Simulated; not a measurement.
Debugging a rigid scan of one bond length of CH5BGe, SMILES [BH]1[CH2][GeH2]1 (the DFT code, driven from Python).

The script reads `ch5bge.xyz`:
```text
8

B    -0.88040    0.33300   -0.55660
C     0.16090    0.78700    0.46640
Ge    0.57210   -0.96520    0.06170
H    -1.80980    0.63560   -1.22140
H    -0.23230    0.93650    1.47330
H     0.88220    1.55510    0.07380
H    -0.10130   -2.10110    0.83690
H     1.50060   -1.23800   -1.18990
```

Run as a notebook:

```python
import warnings

import dft
import matplotlib.pyplot as plt
import numpy as np
```

```python
warnings.simplefilter("ignore", dft.DeckWarning)
```

```python
system = dft.Crystal.molecule_from_extxyz("ch5bge.xyz")
```

```python
symbols = [site.symbol for site in system.cartesian_sites]
start = np.array([site.position_ang for site in system.cartesian_sites])
axis = (start[3] - start[0]) / np.linalg.norm(start[3] - start[0])
moving = [3]
lengths, energies = [1.04, 1.088, 1.135, 1.182, 1.229, 1.277, 1.324, 1.395], []
for length in lengths:
    xyz = start.copy()
    xyz[moving] += (length - np.linalg.norm(start[3] - start[0])) * axis
    point = dft.Crystal.molecule()
    for symbol, place in zip(symbols, xyz):
        point = point.atom(symbol, place.tolist())
    calculation = (
        point.calculation()
        .basis(gaussian="def-2SVP")
        .functional("CAM-B3LYP")
    )
    report = calculation.run(threads=1, pin="off").report
    energies.append(report["free_energy_ev"])
    print(f"r = {length:6.3f} A  E = {energies[-1]:.5f} eV  <S^2> = {abs(report['mean_field']['state']['spin_squared']):.3f}")
```

    Traceback (most recent call last):
      File "<cell 4>", line 17, in <module>
        report = calculation.run(threads=1, pin="off").report
                 ~~~~~~~~~~~~~~~^^^^^^^^^^^^^^^^^^^^^^
      ...
    dft.GaussianBasisError: pseudopotentials/gaussian/def-2svp.bse can't be read: No such file or directory (os error 2)

Why does it end like this?

The fault: the library has no basis set of that name. Mended:

```diff
--- before
+++ after
@@
         point.calculation()
-        .basis(gaussian="def-2SVP")
+        .basis(gaussian="def2-SVP")
         .functional("CAM-B3LYP")
```

Run as a notebook:

(earlier cells as before)

In [4]:
```python
symbols = [site.symbol for site in system.cartesian_sites]
start = np.array([site.position_ang for site in system.cartesian_sites])
axis = (start[3] - start[0]) / np.linalg.norm(start[3] - start[0])
moving = [3]
lengths, energies = [1.04, 1.088, 1.135, 1.182, 1.229, 1.277, 1.324, 1.395], []
for length in lengths:
    xyz = start.copy()
    xyz[moving] += (length - np.linalg.norm(start[3] - start[0])) * axis
    point = dft.Crystal.molecule()
    for symbol, place in zip(symbols, xyz):
        point = point.atom(symbol, place.tolist())
    calculation = (
        point.calculation()
        .basis(gaussian="def2-SVP")
        .functional("CAM-B3LYP")
    )
    report = calculation.run(threads=1, pin="off").report
    energies.append(report["free_energy_ev"])
    print(f"r = {length:6.3f} A  E = {energies[-1]:.5f} eV  <S^2> = {abs(report['mean_field']['state']['spin_squared']):.3f}")
```
```text
r =  1.040 A  E = -58303.19559 eV  <S^2> = 0.000
r =  1.088 A  E = -58303.41384 eV  <S^2> = 0.000
r =  1.135 A  E = -58303.53475 eV  <S^2> = 0.000
r =  1.182 A  E = -58303.58225 eV  <S^2> = 0.000
r =  1.229 A  E = -58303.57102 eV  <S^2> = 0.000
r =  1.277 A  E = -58303.51135 eV  <S^2> = 0.000
r =  1.324 A  E = -58303.41569 eV  <S^2> = 0.000
r =  1.395 A  E = -58303.21881 eV  <S^2> = 0.000
```

In [5]:
```python
# quartic fit about the minimum
fit = np.polynomial.Polynomial.fit(lengths, np.array(energies) - min(energies), 4).convert()
roots = [r.real for r in fit.deriv().roots() if abs(r.imag) < 1e-9 and fit.deriv(2)(r.real) > 0]
r_e = min(roots, key=lambda r: abs(r - lengths[int(np.argmin(energies))]))
print(f"minimum of the fit at {r_e:.4f} A, force constant {fit.deriv(2)(r_e):.2f} eV/A^2")
plt.figure(figsize=(4.5, 3))
plt.plot(lengths, np.array(energies) - min(energies), "o-")
plt.xlabel("bond length (A)")
plt.ylabel("E - E(min) (eV)")
plt.tight_layout()
plt.savefig("scan.png", dpi=100)
```
```text
minimum of the fit at 1.1950 A, force constant 24.94 eV/A^2
```

Total energies depend on the basis set; only differences at equal settings carry meaning. The rest of the molecule is held rigid at a force-field or estimated start geometry, and the basis set is modest; single-reference methods fail as a bond breaks. The orbitals are restricted, so S² is zero by construction. Run time: 22 s on 1 thread of Intel(R) Xeon(R) Processor @ 2.30GHz (shared host), peak memory 0.33 GiB.
